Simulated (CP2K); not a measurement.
# CH5ClGeOS (SMILES [CH3][Ge]([OH])([SH])[Cl]) at PM6, part 2 of 2

CP2K 2026.2.

**3. The distorted shape**

File qs.inp:

```
&GLOBAL
   PROJECT_NAME qs
   RUN_TYPE ENERGY_FORCE
   PRINT_LEVEL MEDIUM
&END GLOBAL

&FORCE_EVAL
   METHOD QUICKSTEP
   &DFT
      CHARGE 0
      MULTIPLICITY 1
      ! Quickstep
      &QS
         METHOD PM6
         EPS_DEFAULT 1.0E-10
         &SE
            &COULOMB
               CUTOFF [angstrom] 50
               RC_RANGE [angstrom] 0
            &END COULOMB
            &EXCHANGE
               CUTOFF [angstrom] 50
               RC_RANGE [angstrom] 0
            &END EXCHANGE
         &END SE
      &END QS
      ! isolated system
      &POISSON
         PERIODIC NONE
         POISSON_SOLVER ANALYTIC
      &END POISSON
      &SCF
         SCF_GUESS ATOMIC
         EPS_SCF 1.0E-06
         MAX_SCF 100
         ADDED_MOS 2
         &DIAGONALIZATION
            ALGORITHM STANDARD
         &END DIAGONALIZATION
         &MIXING
            METHOD DIRECT_P_MIXING
            ALPHA 0.4
         &END MIXING
      &END SCF
      ! extra output
      &PRINT
         &MOMENTS
            PERIODIC F
            REFERENCE COM
            MAX_MOMENT 1
         &END MOMENTS
         &MO ON
            ENERGIES T
            OCCUPATION_NUMBERS T
            NDIGITS 6
            &EACH
               QS_SCF 0
            &END EACH
            ADD_LAST NUMERIC
         &END MO
         &HIRSHFELD OFF
         &END HIRSHFELD
      &END PRINT
   &END DFT
   ! atoms, cell and kinds
   &SUBSYS
      &CELL
         ABC [angstrom] 13.8 14.2 13.2
         PERIODIC NONE
      &END CELL
      &COORD
         C     -1.359880     0.450410     0.092281
         Ge     0.550662     0.186248    -0.060848
         O      0.872421    -0.516850    -1.627367
         S      1.262031    -1.075286     1.609634
         Cl     1.584307     2.094602     0.031032
         H     -1.700689     1.170316    -0.775434
         H     -1.575819     1.017116     1.064535
         H     -1.864391    -0.463858     0.012880
         H      1.904088    -0.708363    -1.544010
         H      0.362540    -2.127223     1.193731
      &END COORD
      &TOPOLOGY
         &CENTER_COORDINATES
         &END CENTER_COORDINATES
      &END TOPOLOGY
   &END SUBSYS
   &PRINT
      &FORCES ON
      &END FORCES
   &END PRINT
&END FORCE_EVAL
```

Started as:

```console
$ OMP_NUM_THREADS=1 cp2k.psmp -i qs.inp > qs.out 2>&1
```

Log:

```text
CP2K| version string:                                       CP2K version 2026.2
 CP2K| Input file name                                                    qs.inp

 GLOBAL| Basis set file name                                           BASIS_SET
 GLOBAL| Potential file name                                           POTENTIAL
 GLOBAL| Coordinate file name                                      __STD_INPUT__
 GLOBAL| Method name                                                        CP2K
 GLOBAL| Project name                                                         qs
 GLOBAL| Run type                                                   ENERGY_FORCE
 GLOBAL| FFT library                                                       FFTW3
 GLOBAL| Diagonalization library                                       ScaLAPACK
 GLOBAL| Global print level                                               MEDIUM
 GLOBAL| Total number of message passing processes                             1
 GLOBAL| Number of threads for this process                                    1
 GLOBAL| CPU model name                                                  UNKNOWN

 CELL| Volume [angstrom^3]:                                          2586.672000
 CELL| Vector a [angstrom]:      13.800     0.000     0.000   |a| =    13.800000
 CELL| Vector b [angstrom]:       0.000    14.200     0.000   |b| =    14.200000
 CELL| Vector c [angstrom]:       0.000     0.000    13.200   |c| =    13.200000
 CELL| Angle (b,c), alpha [degree]:                                    90.000000
 CELL| Angle (a,c), beta  [degree]:                                    90.000000
 CELL| Angle (a,b), gamma [degree]:                                    90.000000
 CELL| Numerically orthorhombic:                                             YES
 CELL| Periodicity                                                          NONE

 GENERATE|  Preliminary Number of Bonds generated:                             0
 GENERATE|  Achieved consistency in connectivity generation.

                                   2008 - 2015

 SEMIEMPIRICAL|                             Coulomb Integral cutoff/taper values
 SEMIEMPIRICAL| Cutoff [a.u.]                                             94.486
 SEMIEMPIRICAL| Taper  [a.u.]                                             94.486
 SEMIEMPIRICAL| Range  [a.u.]                                              0.000

 SEMIEMPIRICAL|                            Exchange Integral cutoff/taper values
 SEMIEMPIRICAL| Cutoff [a.u.]                                             94.486
 SEMIEMPIRICAL| Taper  [a.u.]                                             94.486
 SEMIEMPIRICAL| Range  [a.u.]                                              0.000

 ATOMIC KIND INFORMATION

  1. Atomic kind: C                                     Number of atoms:       1

     Orbital Basis Set                                             Carbon_STO-6G

       Number of orbital shell sets:                                           2
       Number of orbital shells:                                               2
       Number of primitive Cartesian functions:                               12
       Number of Cartesian basis functions:                                    4
       Number of spherical basis functions:                                    4
       Norm type:                                                              2

     AE Potential information for                                         Carbon
       Gaussian exponent of the core charge distribution:               3.373250
       Electronic configuration (s p d ...):                       2   2   0   0

  2. Atomic kind: Ge                                    Number of atoms:       1

     Orbital Basis Set                                          Germanium_STO-6G

       Number of orbital shell sets:                                           2
       Number of orbital shells:                                               2
       Number of primitive Cartesian functions:                               12
       Number of Cartesian basis functions:                                    4
       Number of spherical basis functions:                                    4
       Norm type:                                                              2

     AE Potential information for                                      Germanium
       Gaussian exponent of the core charge distribution:               1.343725
       Electronic configuration (s p d ...):                       2   2   0   0

  3. Atomic kind: O                                     Number of atoms:       1

     Orbital Basis Set                                             Oxygen_STO-6G

       Number of orbital shell sets:                                           2
       Number of orbital shells:                                               2
       Number of primitive Cartesian functions:                               12
       Number of Cartesian basis functions:                                    4
       Number of spherical basis functions:                                    4
       Norm type:                                                              2

     AE Potential information for                                         Oxygen
       Gaussian exponent of the core charge distribution:               3.753049
       Electronic configuration (s p d ...):                       2   4   0   0

  4. Atomic kind: S                                     Number of atoms:       1

     Orbital Basis Set                                             Sulfur_STO-6G

[... 98 lines left out ...]
 Number of electrons:                                                         32
 Number of occupied orbitals:                                                 16
 Number of molecular orbitals:                                                18

 Number of orbital functions:                                                 35
 Number of independent orbital functions:                                     35

 SCF WAVEFUNCTION OPTIMIZATION

  Step     Update method      Time    Convergence         Total energy    Change
  ------------------------------------------------------------------------------
     1 P_Mix/Diag. 0.40E+00    0.0     0.72446234       -30.9004770723 -3.09E+01
     2 P_Mix/Diag. 0.40E+00    0.0     0.48350107       -32.7835545515 -1.88E+00
     3 P_Mix/Diag. 0.40E+00    0.0     0.31621525       -34.1309740968 -1.35E+00
     4 P_Mix/Diag. 0.40E+00    0.0     0.20565608       -35.0232562269 -8.92E-01
     5 P_Mix/Diag. 0.40E+00    0.0     0.13390767       -35.5910355245 -5.68E-01
     6 P_Mix/Diag. 0.40E+00    0.0     0.08764172       -35.9444548698 -3.53E-01
     7 DIIS/Diag.  0.87E-02    0.0     0.07311545       -36.1616730148 -2.17E-01
     8 DIIS/Diag.  0.13E-02    0.0     0.00308020       -36.4978050763 -3.36E-01
     9 DIIS/Diag.  0.16E-02    0.0     0.00851118       -36.4977684437  3.66E-05
    10 DIIS/Diag.  0.28E-02    0.0     0.00499031       -36.4977958189 -2.74E-05
    11 DIIS/Diag.  0.74E-03    0.0     0.00417407       -36.4978348009 -3.90E-05
    12 DIIS/Diag.  0.38E-03    0.0     0.00288573       -36.4978435026 -8.70E-06
    13 DIIS/Diag.  0.12E-03    0.0     0.00091780       -36.4978457838 -2.28E-06
    14 DIIS/Diag.  0.29E-04    0.0     0.00026547       -36.4978460380 -2.54E-07
    15 DIIS/Diag.  0.13E-04    0.0     0.00009469       -36.4978460687 -3.06E-08
    16 DIIS/Diag.  0.46E-05    0.0     0.00002583       -36.4978460731 -4.42E-09
    17 DIIS/Diag.  0.25E-05    0.0     0.00001363       -36.4978460734 -3.02E-10
    18 DIIS/Diag.  0.15E-05    0.0     0.00000774       -36.4978460735 -8.30E-11
    19 DIIS/Diag.  0.10E-05    0.0     0.00000442       -36.4978460735 -4.60E-11
    20 DIIS/Diag.  0.61E-06    0.0     0.00000419       -36.4978460735 -1.29E-11
    21 DIIS/Diag.  0.24E-06    0.0     0.00000104       -36.4978460736 -6.37E-12
    22 DIIS/Diag.  0.24E-06    0.0     0.00000224       -36.4978460736  9.24E-14
    23 DIIS/Diag.  0.12E-06    0.0     0.00000031       -36.4978460736 -1.42E-12

  *** SCF run converged in    23 steps ***

  Core-core repulsion energy [eV]:                           2050.06552882551614
  Core Hamiltonian energy [eV]:                             -1609.71887105576593
  Two-electron integral energy [eV]:                        -2867.00711442964166
  Electronic energy [eV]:                                   -3043.22242827058699

  Total energy [eV]:                                         -993.15689944507096

  Atomic reference energy [eV]:                               989.19616666405557
  Heat of formation [kcal/mol]:                               -91.33667498256347

 MO| EIGENVALUES AND OCCUPATION NUMBERS
 MO|
 MO|  Index      Eigenvalue [a.u.]        Eigenvalue [eV]             Occupation
 MO|      1              -1.099041             -29.906429               2.000000
 MO|      2              -1.057716             -28.781905               2.000000
 MO|      3              -0.978824             -26.635143               2.000000
[... 14 lines of this table left out ...]
 MO|     18              -0.018060              -0.491442               0.000000
 MO| Sum:                                                              32.000000
 MO| E(Fermi):           -0.362350 a.u.         -9.860034 eV
 MO| Band gap:            0.327840 a.u.          8.920967 eV

 POPULATION ANALYSIS

  # Atom   Element   Kind        Atomic population                    Net charge
       1      C         1                 4.698195                     -0.698195
       2      Ge        2                 2.894904                      1.105096
       3      O         3                 6.669773                     -0.669773
[... 6 lines of this table left out ...]
      10      H         6                 0.765989                      0.234011
 # Total charge                          32.000000                     -0.000000

 SE_DIPOLE| Dipole type                                             non-periodic
 SE_DIPOLE| Moment [a.u.]           0.68509524       0.60966535       0.01835962
 SE_DIPOLE| Moment [Debye]          1.74133825       1.54961459       0.04666548
 SE_DIPOLE| Derivative [a.u.]       0.00000000       0.00000000       0.00000000

 ENERGY| Total FORCE_EVAL ( QS ) energy [hartree]            -36.497846073557334

 FORCES| Atomic forces [hartree/bohr]
 FORCES|   Atom     x               y               z               |f|
 FORCES|      1  2.16987426E-02  5.17176925E-02 -8.77108890E-03   5.67669548E-02
 FORCES|      2 -3.47409335E-02  2.32026223E-02  2.12988375E-02   4.68927992E-02
 FORCES|      3  4.66435220E-02 -6.45872692E-03  1.03510513E-02   4.82128360E-02
[... 7 lines of this table left out ...]
 FORCES| Sum     1.52655666E-16  6.10622664E-16  1.30104261E-16
 FORCES| Total atomic force                                       6.42721486E-16

 MEMORY| Estimated peak process memory [MiB]                                 139

 -------------------------------------------------------------------------------
 ----                             MULTIGRID INFO                            ----
 -------------------------------------------------------------------------------
 total grid count     :          6162              cutoff [a.u.]            1.00

 -------------------------------------------------------------------------------
 -                                                                             -
 -                                T I M I N G                                  -
 -                                                                             -
 -------------------------------------------------------------------------------
 SUBROUTINE                       CALLS  ASD         SELF TIME        TOTAL TIME
                                MAXIMUM       AVERAGE  MAXIMUM  AVERAGE  MAXIMUM
 CP2K                                 1  1.0    0.002    0.002    0.040    0.040
 qs_forces                            1  2.0    0.000    0.000    0.034    0.034
 qs_energies                          1  3.0    0.000    0.000    0.031    0.031
 scf_env_do_scf                       1  4.0    0.000    0.000    0.030    0.030
 scf_env_do_scf_inner_loop           23  5.0    0.001    0.001    0.029    0.029
 qs_scf_new_mos                      23  6.0    0.000    0.000    0.020    0.020
 calculate_dm_sparse                 23  7.0    0.000    0.000    0.011    0.011
 cp_dbcsr_plus_fm_fm_t               23  8.0    0.000    0.000    0.011    0.011
 rebuild_ks_matrix                   24  6.9    0.000    0.000    0.008    0.008
 build_se_fock_matrix                24  7.9    0.000    0.000    0.008    0.008
 dbcsr_multiply_generic              23  9.0    0.001    0.001    0.008    0.008
 qs_ks_update_qs_env                 23  6.0    0.000    0.000    0.008    0.008
 build_fock_matrix_coulomb           24  8.9    0.002    0.002    0.005    0.005
 make_m2s                            46 10.0    0.000    0.000    0.004    0.004
 eigensolver_simple                  23  7.0    0.001    0.001    0.004    0.004
 -------------------------------------------------------------------------------

 -------------------------------------------------------------------------------
```

Wall time 0.24 s (1 thread of Arm Neoverse V2, shared host).

**4. Outcome**

This closing draws on all 2 parts.

Level: PM6.

| quantity | value |
| --- | --- |
| first shape: total energy | -36.50294 Eh |
| first shape: dipole moment | 2.35 D |
| first shape: HOMO energy | -9.80 eV |
| first shape: LUMO energy | -0.97 eV |
| first shape: HOMO–LUMO gap | 8.84 eV |
| first shape: heat of formation at this unrelaxed shape | -94.5 kcal/mol |
| first shape: largest force on an atom | 2.227 eV/Å |
| distorted shape: total energy | -36.49785 Eh |
| distorted shape: dipole moment | 2.33 D |
| distorted shape: HOMO energy | -9.86 eV |
| distorted shape: LUMO energy | -0.94 eV |
| distorted shape: HOMO–LUMO gap | 8.92 eV |
| distorted shape: heat of formation at this unrelaxed shape | -91.3 kcal/mol |
| distorted shape: largest force on an atom | 2.919 eV/Å |
| energy change with the atoms displaced | 0.139 eV |

What this shows: With the atoms displaced the energy rises by 0.14 eV (13.4 kJ/mol). The first shape isn't relaxed at this level, so the change isn't measured from a minimum. The largest force (first shape) is 2.23 eV/Å: the shape isn't a stationary point for this species at this level.
